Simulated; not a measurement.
# GaBiSe4: what a guessed cell relaxes into, part 4 of 4

The task: take a trial cell of GaBiSe4 to zero force and stress.

DFT PBE, scalar-relativistic, plane waves, PAW. Earlier steps stand in the parts before.

### 5 Changing settings: ecutwfc 800 eV, dispersion d4

input.yaml

```yaml
crystal:
  lattice:
    - [0.0, 4.1566627025, 4.1566627025]
    - [4.1566627025, 0.0, 4.1566627025]
    - [4.1566627025, 4.1566627025, 0.0]
  atoms:
    - { symbol: Ga, position: [0.0, 0.0, 0.0] }
    - { symbol: Bi, position: [0.25, 0.25, 0.25] }
    - { symbol: Se, position: [0.625757701, 0.625757701, 0.1227268969] }
    - { symbol: Se, position: [0.625757701, 0.1227268969, 0.625757701] }
    - { symbol: Se, position: [0.1227268969, 0.625757701, 0.625757701] }
    - { symbol: Se, position: [0.625757701, 0.625757701, 0.625757701] }
basis:
  ecutwfc: "800 eV"
kpoints:
  mp_grid: { grid: [8, 8, 8] }
hamiltonian:
  xc: pbe
  dispersion: d4
scf:
  occupations: { method: gaussian, width: 0.1 }
output:
  forces: true
  eigenvalues: true
  stress: true
```

The run is started by

```
> dft run input.yaml --threads 1 --pin off --max-ram 2560MiB --backend cpu --events-out ev --progress --plain --runs-dir out
```

The program printed, shortened:

```text
Warning: RAYON_NUM_THREADS=1 ignored (pool sized by the plan → 1); use --threads N
[...]
Pseudopotentials: kind: paw
Pseudopotential: Ga, paw, valence charge 13, recommended cutoff 420 eV (normal), Ga.paw
Pseudopotential: Bi, paw, valence charge 15, recommended cutoff 420 eV (normal), Bi.paw
Pseudopotential: Se, paw, valence charge 16, recommended cutoff 420 eV (normal), Se.paw
Functional definition: PBE
[...]
Crystal: 6 atoms, lattice volume = 143.636 Å³
[...]
WARN: dispersion: an atom stands within reach of a switch of its C6 between two reference coordination numbers of its element: through that C6 alone, e_disp changes by 0.025 eV or more while the distances to its neighbours run over a stretch of 0.05 Å that contains this geometry (sites [...]
Fermi energy:    10.028173 eV
[...]
--- Forces (eV/Å), atoms counted from 1 ---
  atom   1  Ga    -0.00000000     0.00000000    -0.00000000
  atom   2  Bi     0.00000000    -0.00000000    -0.00000000
  atom   3  Se     0.01159069     0.01159069    -0.01159069
  atom   4  Se     0.01159069    -0.01159069     0.01159069
  atom   5  Se    -0.01159069     0.01159069     0.01159069
  atom   6  Se    -0.01159069    -0.01159069    -0.01159069
[...]
--- Stress (GPa, compression-positive) ---
       -1.636580       0.000000       0.000000
        0.000000      -1.636580      -0.000000
        0.000000      -0.000000      -1.636580
  P = ⅓ Tr σ = -1.6366 GPa (-16.366 kbar)
--- Band table (eV; the first three rows and the last of 29) ---
[...]
```

Wall time 81 s (1 thread of AMD EPYC (Zen 3), shared host); peak memory 0.85 GiB.

```
    run     ending                                     energy change  pressure (GPa)  gap (eV)  force (eV/Å)  cycles     time
 step 4  converged                                                 0             0.0      0.00          0.00       -  2.7 min
variant  converged  -473.3 meV/atom (offset of the dispersion model)            -1.6      0.00          0.02       9     81 s
```

Changing the cutoff and dispersion term moves the energy by -473.3 meV/atom, and the pressure goes from 0.0 to -1.6 GPa.

### 6 What came out

This closing draws on all 4 parts. Changes of volume or cell count from the first structure of part 1.

```
                              quantity                                                                      value
symmetry at the end (tolerance 0.05 Å)                                                space group F-43m (No. 216)
                     conventional cell  a = 8.313 Å, b = 8.313 Å, c = 8.313 Å, α = 90.00°, β = 90.00°, γ = 90.00°
                                volume                                                              23.94 Å³/atom
              energy over the elements                                                              +0.43 eV/atom
                       gap on the mesh                                                               none (metal)
```

The space group F-43m (No. 216) is kept, and the volume per atom shrinks by 18.4 % from the first guess. With a positive formation energy it can't be a ground state. No finished test with a distortion of lower symmetry is shown, so the end may be a saddle point. Spin-orbit coupling is left out for Bi.
